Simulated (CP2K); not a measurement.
# GaCl (SMILES [Cl][Ga]): a chain of runs

Aim: the excited states (revPBE/pcseg-0), then the excited states (revPBE/pcseg-1), then the excited states (revPBE/aug-pcseg-1), then the excited states (revPBE/pcseg-2) of GaCl. 

The results are computed with CP2K 2026.2.

## (1) Starting point

The species is GaCl (2 atoms), meant as a singlet with charge 0. As SMILES, `[Cl][Ga]`. Geometry: a GFN2-xTB relaxation, a rough one for these elements and not checked as a minimum.

Bond lengths: Cl1–Ga2 2.169 Å.

## (2) The excited states at revPBE/pcseg-0 (dipole form LENGTH) (run 1)

File job.inp:

```
&GLOBAL
    PROJECT_NAME job
    RUN_TYPE ENERGY
    PRINT_LEVEL MEDIUM
&END GLOBAL
&FORCE_EVAL
    METHOD QS
    &DFT
        BASIS_SET_FILE_NAME ./pcseg_0.basis
        POTENTIAL_FILE_NAME POTENTIAL
        &QS
            METHOD GAPW
            EPS_DEFAULT 1.0E-10
        &END QS
        &MGRID
            CUTOFF 280
            REL_CUTOFF 50
            NGRIDS 4
        &END MGRID
        &POISSON
            PERIODIC NONE
            POISSON_SOLVER WAVELET
        &END POISSON
        &SCF
            SCF_GUESS ATOMIC
            EPS_SCF 1.0E-06
            MAX_SCF 80
            &DIAGONALIZATION
                ALGORITHM STANDARD
            &END DIAGONALIZATION
            &MIXING
                METHOD DIRECT_P_MIXING
                ALPHA 0.4
            &END MIXING
        &END SCF
        &XC
            &XC_FUNCTIONAL
                &GGA_X_PBE_R
                &END GGA_X_PBE_R
                &GGA_C_PBE
                &END GGA_C_PBE
            &END XC_FUNCTIONAL
        &END XC
        &PRINT
            &MOMENTS
                PERIODIC F
                REFERENCE COM
                MAX_MOMENT 1
            &END MOMENTS
            &MO ON
                ENERGIES T
                OCCUPATION_NUMBERS T
                NDIGITS 6
                &EACH
                    QS_SCF 0
                &END EACH
                ADD_LAST NUMERIC
            &END MO
            &HIRSHFELD OFF
            &END HIRSHFELD
        &END PRINT
    &END DFT
    &SUBSYS
        &CELL
            ABC 10.4 10.4 10.4
            PERIODIC NONE
        &END CELL
        &COORD
            UNIT bohr
            Cl     0.0000000     0.0000000     0.0000000
            Ga     0.0000000     0.0000000     4.0980601
        &END COORD
        &TOPOLOGY
            &CENTER_COORDINATES
            &END CENTER_COORDINATES
        &END TOPOLOGY
        &KIND Cl
            BASIS_SET pcseg-0
            POTENTIAL ALL
        &END KIND
        &KIND Ga
            BASIS_SET pcseg-0
            POTENTIAL ALL
        &END KIND
    &END SUBSYS
    &PROPERTIES
        &TDDFPT
            NSTATES 4
            MAX_ITER 50
            CONVERGENCE [eV] 1.0E-04
            &DIPOLE_MOMENTS
                DIPOLE_FORM LENGTH
            &END DIPOLE_MOMENTS
        &END TDDFPT
    &END PROPERTIES
&END FORCE_EVAL
```

Started as:

```console
$ OMP_NUM_THREADS=2 cp2k.psmp -i job.inp > job.out 2>&1
```

The program printed (excerpt; [...] marks lines left out):

```text
CP2K| version string:                                       CP2K version 2026.2
[...]
 GLOBAL| Method name                                                        CP2K
[...]
 GLOBAL| Run type                                                         ENERGY
[...]
 DFT| Spin restricted Kohn-Sham (RKS) calculation                            RKS
 DFT| Multiplicity                                                             1
[...]
 DFT| Charge                                                                   0
[...]
 FUNCTIONAL| GGA_X_PBE_R:
[...]
 FUNCTIONAL| GGA_C_PBE:
[...]
 QS| Method:                                                                GAPW
[...]
 QS| Density cutoff [a.u.]:                                                140.0
[...]
 QS| Relative density cutoff [a.u.]:                                        25.0
[...]
                             - Atoms:                                          2
[...]
                             - Spherical basis functions:                     35
[...]
 Number of electrons:                                                         48
[...]
     1 P_Mix/Diag. 0.40E+00    1.5     0.27357794     -2382.0090439807 -2.38E+03
[...]
    11 DIIS/Diag.  0.15E-06    1.0     0.00000035     -2381.9592675326  1.09E-11
  *** SCF run converged in    11 steps ***
[...]
  Overlap energy of the core charge distribution:               0.00000001820599
  Self energy of the core charge distribution:               -752.09364046751932
  Core Hamiltonian energy:                                  -1749.94329881969770
  Hartree energy:                                             100.55306200575484
  Exchange-correlation energy:                                -18.12753076419565
[...]
                     Mulliken Population Analysis
 #  Atom  Element  Kind  Atomic population                           Net charge
       1     Cl       1         17.426542                             -0.426542
       2     Ga       2         30.573458                              0.426542
 # Total charge                             48.000000                 -0.000000
[...]
  Dipole moment [Debye]
    X= -0.3282179E-07 Y= -0.3282144E-07 Z=  0.2283556E+01  Total=      2.2835560
[...]
 TDDFPT|                               1        35        24        11        35
[...]
 TDDFPT|      1       4.90966   7.1536E-01  8.3177E-01  1.3807E-09   1.44772E-01
 TDDFPT|      2       4.90966   8.3177E-01 -7.1536E-01  9.9599E-11   1.44772E-01
 TDDFPT|      3       5.33818  -3.6103E-09  3.6100E-09 -1.4498E-08   3.08988E-17
 TDDFPT|      4       5.43081  -2.5581E-09  2.5720E-09  8.5298E-08   9.69800E-16
[...]
 ENERGY| Total FORCE_EVAL ( QS ) energy [hartree]          -2381.959267532576177
[...]
```

It took 28 s on 2 threads of Arm Neoverse N1, shared host; peak memory 0.88 GiB.

The roots found:

| excited state | energy (eV) | strength |
| --- | --- | --- |
| 1 | 4.910 | 0.1448 |
| 2 | 4.910 | 0.1448 |
| 3 | 5.338 | 0.0000 |
| 4 | 5.431 | 0.0000 |

## (3) The vertical excitations at revPBE/pcseg-1 (dipole form LENGTH) (run 2)

File run.inp:

```
&GLOBAL
 PROJECT_NAME run
 RUN_TYPE ENERGY
 PRINT_LEVEL MEDIUM
&END GLOBAL

&FORCE_EVAL
 METHOD Quickstep
 &DFT
  BASIS_SET_FILE_NAME ./pcseg_1.basis
  POTENTIAL_FILE_NAME POTENTIAL
  CHARGE 0
  MULTIPLICITY 1
  &QS
   METHOD GAPW
   EPS_DEFAULT 1.0E-10
  &END QS
  &MGRID
   CUTOFF 280
   REL_CUTOFF 50
   NGRIDS 4
  &END MGRID
  &POISSON
   PERIODIC NONE
   POISSON_SOLVER WAVELET
  &END POISSON
  &SCF
   SCF_GUESS ATOMIC
   EPS_SCF 1.0E-06
   MAX_SCF 80
   &DIAGONALIZATION
    ALGORITHM STANDARD
   &END DIAGONALIZATION
   &MIXING
    METHOD DIRECT_P_MIXING
    ALPHA 0.4
   &END MIXING
  &END SCF
  &XC
   &XC_FUNCTIONAL
    &GGA_X_PBE_R
    &END GGA_X_PBE_R
    &GGA_C_PBE
    &END GGA_C_PBE
   &END XC_FUNCTIONAL
  &END XC
  &PRINT
   &MOMENTS
    PERIODIC F
    REFERENCE COM
    MAX_MOMENT 1
   &END MOMENTS
   &MO ON
    ENERGIES T
    OCCUPATION_NUMBERS T
    NDIGITS 6
    &EACH
     QS_SCF 0
    &END EACH
    ADD_LAST NUMERIC
   &END MO
   &HIRSHFELD OFF
   &END HIRSHFELD
  &END PRINT
 &END DFT
 &SUBSYS
  &CELL
   ABC [angstrom] 10.4 10.4 10.4
   PERIODIC NONE
  &END CELL
  &COORD
   UNIT bohr
   Cl     0.0000000     0.0000000     0.0000000
   Ga     0.0000000     0.0000000     4.0980601
  &END COORD
  &TOPOLOGY
   &CENTER_COORDINATES
   &END CENTER_COORDINATES
  &END TOPOLOGY
  &KIND Cl
   BASIS_SET pcseg-1
   POTENTIAL ALL
  &END KIND
  &KIND Ga
   BASIS_SET pcseg-1
   POTENTIAL ALL
  &END KIND
 &END SUBSYS
 &PROPERTIES
  &TDDFPT
   NSTATES 4
   MAX_ITER 50
   CONVERGENCE [eV] 1.0E-04
   &DIPOLE_MOMENTS
    DIPOLE_FORM LENGTH
   &END DIPOLE_MOMENTS
  &END TDDFPT
 &END PROPERTIES
&END FORCE_EVAL
```

Started as:

```console
$ OMP_NUM_THREADS=2 cp2k.psmp run.inp > run.out
```

The program printed:

```text
CP2K| version string:                                       CP2K version 2026.2
 CP2K| Input file name                                                   run.inp

 GLOBAL| Basis set file name                                     ./pcseg_1.basis
 GLOBAL| Potential file name                                           POTENTIAL
 GLOBAL| Coordinate file name                                      __STD_INPUT__
 GLOBAL| Method name                                                        CP2K
 GLOBAL| Project name                                                        run
 GLOBAL| Run type                                                         ENERGY
 GLOBAL| FFT library                                                       FFTW3
 GLOBAL| Diagonalization library                                       ScaLAPACK
 GLOBAL| Global print level                                               MEDIUM
 GLOBAL| Total number of message passing processes                             1
 GLOBAL| Number of threads for this process                                    2
 GLOBAL| CPU model name                                                  UNKNOWN

 CELL| Volume [angstrom^3]:                                          1124.864000
 CELL| Vector a [angstrom]:      10.400     0.000     0.000   |a| =    10.400000
 CELL| Vector b [angstrom]:       0.000    10.400     0.000   |b| =    10.400000
 CELL| Vector c [angstrom]:       0.000     0.000    10.400   |c| =    10.400000
 CELL| Angle (b,c), alpha [degree]:                                    90.000000
 CELL| Angle (a,c), beta  [degree]:                                    90.000000
 CELL| Angle (a,b), gamma [degree]:                                    90.000000
 CELL| Numerically orthorhombic:                                             YES
 CELL| Periodicity                                                          NONE

 GENERATE|  Preliminary Number of Bonds generated:                             0
 GENERATE|  Achieved consistency in connectivity generation.

 DFT| Spin restricted Kohn-Sham (RKS) calculation                            RKS
 DFT| Multiplicity                                                             1
 DFT| Number of spin states                                                    1
 DFT| Charge                                                                   0
 DFT| Self-interaction correction (SIC)                                       NO
 DFT| Cutoffs: density                                              1.000000E-10
 DFT|          gradient                                             1.000000E-10
 DFT|          tau                                                  1.000000E-10
 DFT|          cutoff_smoothing_range                               0.000000E+00
 DFT| XC density smoothing                                                  NONE
 DFT| XC derivatives                                                          PW

 FUNCTIONAL| GGA_X_PBE_R:
 FUNCTIONAL| {scale=1.000, spin-unpolarized}
 FUNCTIONAL| GGA_C_PBE:
 FUNCTIONAL| {scale=1.000, spin-unpolarized}

 QS| Method:                                                                GAPW
 QS| Density plane wave grid type                        NON-SPHERICAL FULLSPACE
 QS| Number of grid levels:                                                    4
 QS| Density cutoff [a.u.]:                                                140.0
 QS| Multi grid cutoff [a.u.]: 1) grid level                               140.0
 QS|                           2) grid level                                46.7
 QS|                           3) grid level                                15.6
 QS|                           4) grid level                                 5.2
 QS| Grid level progression factor:                                          3.0
 QS| Relative density cutoff [a.u.]:                                        25.0
 QS| Interaction thresholds: eps_pgf_orb:                                1.0E-05
 QS|                         eps_filter_matrix:                          0.0E+00
 QS|                         eps_core_charge:                            1.0E-12
 QS|                         eps_rho_gspace:                             1.0E-10
 QS|                         eps_rho_rspace:                             1.0E-10
 QS|                         eps_gvg_rspace:                             1.0E-05
 QS|                         eps_ppl:                                    1.0E-02
 QS|                         eps_ppnl:                                   1.0E-07
 QS| GAPW|      One center basis from orbital basis primitives
 QS| GAPW|                   eps_fit:                                    1.0E-04
 QS| GAPW|                   eps_iso:                                    1.0E-12
 QS| GAPW|                   eps_svd:                                    1.0E-08
 QS| GAPW|                   eps_cpc:                                    1.0E-10
 QS| GAPW|   atom-r-grid: quadrature:                                     GC_LOG
 QS| GAPW|      atom-s-grid:  max l :                                          4
 QS| GAPW|      max_l_rho0 :                                                   2

 ATOMIC KIND INFORMATION

  1. Atomic kind: Cl                                    Number of atoms:       1

     Orbital Basis Set                                                   pcseg-1

       Number of orbital shell sets:                                           8
[... 134 lines left out ...]
  Step     Update method      Time    Convergence         Total energy    Change
[... 13 lines left out ...]
  *** SCF run converged in    11 steps ***
[... 10 lines left out ...]
  Core Hamiltonian energy:                                  -1753.25335136940771
  Hartree energy:                                             103.97893212109496
  Exchange-correlation energy:                                -19.05709821026494
[... 4 lines left out ...]
  Total energy:                                             -2384.67369660155964
[... 26 lines left out ...]
  Dipoles are based on the traditional operator.
  Dipole moment [Debye]
[... 19 lines left out ...]
 TDDFPT| Davidson iteration convergence                                0.367E-05
[... 22 lines left out ...]
          Step            Time         Convergence           Conv. states
[... 2 lines left out ...]
    State    Exc. energy (eV)      Convergence (eV)
[... 7 lines left out ...]
    State    Exc. energy (eV)      Convergence (eV)
[... 5 lines left out ...]
             2             3.8          3.8206E-02                      0

    State    Exc. energy (eV)      Convergence (eV)
        1       4.9134752            -6.2224E-03
        2       4.9134752            -6.2224E-03
        3       5.3560630            -1.5414E-03
        4       5.4304401            -1.2932E-03

             3             3.8          2.2867E-04                      0

    State    Exc. energy (eV)      Convergence (eV)
        1       4.9133459            -1.2931E-04
        2       4.9133459            -1.2931E-04
        3       5.3560624            -5.5778E-07
        4       5.4304390            -1.0645E-06

             4             3.7          4.7522E-06                      2

    State    Exc. energy (eV)      Convergence (eV)
        1       4.9133456            -3.3846E-07
        2       4.9133456            -3.3846E-07
        3       5.3560623            -1.2594E-07
        4       5.4296535            -7.8553E-04

             5             3.8          2.8868E-05                      3

    State    Exc. energy (eV)      Convergence (eV)
        1       4.9133456            -1.6659E-10
        2       4.9133456            -1.6659E-10
        3       5.3560623            -1.2114E-10
        4       5.4296513            -2.1290E-06

             6             3.8          7.8239E-08                      4

 -------------------------------------------------------------------------------
 -  TDDFPT run converged in 6 iteration(s)
 -------------------------------------------------------------------------------

 R-TDDFPT states of multiplicity 1
 Transition dipoles calculated using length formulation

         State    Excitation        Transition dipole (a.u.)        Oscillator
         number   energy (eV)       x           y           z     strength (a.u.)
         ------------------------------------------------------------------------
 TDDFPT|      1       4.91335   7.5545E-01 -7.5760E-01 -2.3453E-10   1.37789E-01
 TDDFPT|      2       4.91335  -7.5760E-01 -7.5545E-01 -1.0014E-07   1.37789E-01
 TDDFPT|      3       5.35606   1.0089E-08 -1.0091E-08 -2.4982E-08   1.08611E-16
 TDDFPT|      4       5.42965   1.0534E-08  9.8216E-09 -2.9948E-05   1.19306E-10

 TDDFPT : CheckSum E =   0.37916052E+00

 TDDFPT : CheckSum F =   0.19486256E+00

 -------------------------------------------------------------------------------
 -                            Excitation analysis                              -
 -------------------------------------------------------------------------------
        State             Occupied              Virtual             Excitation
        number             orbital              orbital             amplitude
 -------------------------------------------------------------------------------
             1   4.91335 eV
                                24                   26              -0.974201
                                21                   26              -0.200967
                                24                   35              -0.068240
             2   4.91335 eV
                                24                   25              -0.974201
                                21                   25              -0.200967
                                24                   34               0.068240
             3   5.35606 eV
                                23                   25              -0.707043
                                22                   26              -0.707043
             4   5.42965 eV
                                22                   25               0.706904
                                23                   26               0.706895
 -------------------------------------------------------------------------------

 -------------------------------------------------------------------------------
 -                            Natural Orbital analysis                         -
 -------------------------------------------------------------------------------
   STATE NR.      1             4.91335 eV
     Particle-Hole state: 1   Spin:1     Eigenvalue: 0.99415   Sum Eigv: 0.99415
   STATE NR.      2             4.91335 eV
     Particle-Hole state: 1   Spin:1     Eigenvalue: 0.99415   Sum Eigv: 0.99415
   STATE NR.      3             5.35606 eV
     Particle-Hole state: 1   Spin:1     Eigenvalue: 0.50000   Sum Eigv: 0.50000
     Particle-Hole state: 2   Spin:1     Eigenvalue: 0.50000   Sum Eigv: 1.00000
   STATE NR.      4             5.42965 eV
     Particle-Hole state: 1   Spin:1     Eigenvalue: 0.49993   Sum Eigv: 0.49993
     Particle-Hole state: 2   Spin:1     Eigenvalue: 0.49992   Sum Eigv: 0.99985
 -------------------------------------------------------------------------------

 ENERGY| Total FORCE_EVAL ( QS ) energy [hartree]          -2384.673696601559641

 MEMORY| Estimated peak process memory [MiB]                                 931

 -------------------------------------------------------------------------------
 ----                             MULTIGRID INFO                            ----
 -------------------------------------------------------------------------------
 count for grid        1:          11194          cutoff [a.u.]          140.00
 count for grid        2:            596          cutoff [a.u.]           46.67
 count for grid        3:            368          cutoff [a.u.]           15.56
 count for grid        4:             62          cutoff [a.u.]            5.19
 total gridlevel count  :          12220

 -------------------------------------------------------------------------------
 -                                                                             -
 -                                T I M I N G                                  -
 -                                                                             -
 -------------------------------------------------------------------------------
 SUBROUTINE                       CALLS  ASD         SELF TIME        TOTAL TIME
                                MAXIMUM       AVERAGE  MAXIMUM  AVERAGE  MAXIMUM
 CP2K                                 1  1.0    0.129    0.129   36.953   36.953
 qs_energies                          1  2.0    0.000    0.000   36.351   36.351
 qs_energies_properties               1  3.0    0.000    0.000   23.325   23.325
 tddfpt                               1  4.0    0.000    0.000   23.325   23.325
 tddfpt_energies                      1  5.0    0.000    0.000   23.308   23.308
 tddfpt_davidson_solver               1  6.0    0.001    0.001   22.687   22.687
 tddfpt_compute_Aop_evects            6  7.0    0.000    0.000   22.651   22.651
 fhxc_kernel                          6  8.0    0.001    0.001   22.634   22.634
 fft_wrap_pw1pw2                    715 11.1    0.014    0.014   15.852   15.852
 fft_wrap_pw1pw2_140                499 12.2    0.141    0.141   15.428   15.428
 scf_env_do_scf                       1  3.0    0.000    0.000   12.884   12.884
 scf_env_do_scf_inner_loop           11  4.0    0.001    0.001   12.884   12.884
 qs_ks_update_qs_env                 11  5.0    0.000    0.000   11.897   11.897
 rebuild_ks_matrix                   11  6.0    0.000    0.000   11.896   11.896
 qs_ks_build_kohn_sham_matrix        11  7.0    0.002    0.002   11.896   11.896
 -------------------------------------------------------------------------------

 -------------------------------------------------------------------------------
```

Wall time 38 s (2 threads of Arm Neoverse N1, shared host); peak memory 0.95 GiB.

The roots found:

| excited state | energy (eV) | strength |
| --- | --- | --- |
| 1 | 4.913 | 0.1378 |
| 2 | 4.913 | 0.1378 |
| 3 | 5.356 | 0.0000 |
| 4 | 5.430 | 0.0000 |

Run 3 isn't shown in full; the table further down has it.

(Part 1 of 2 ends here.)
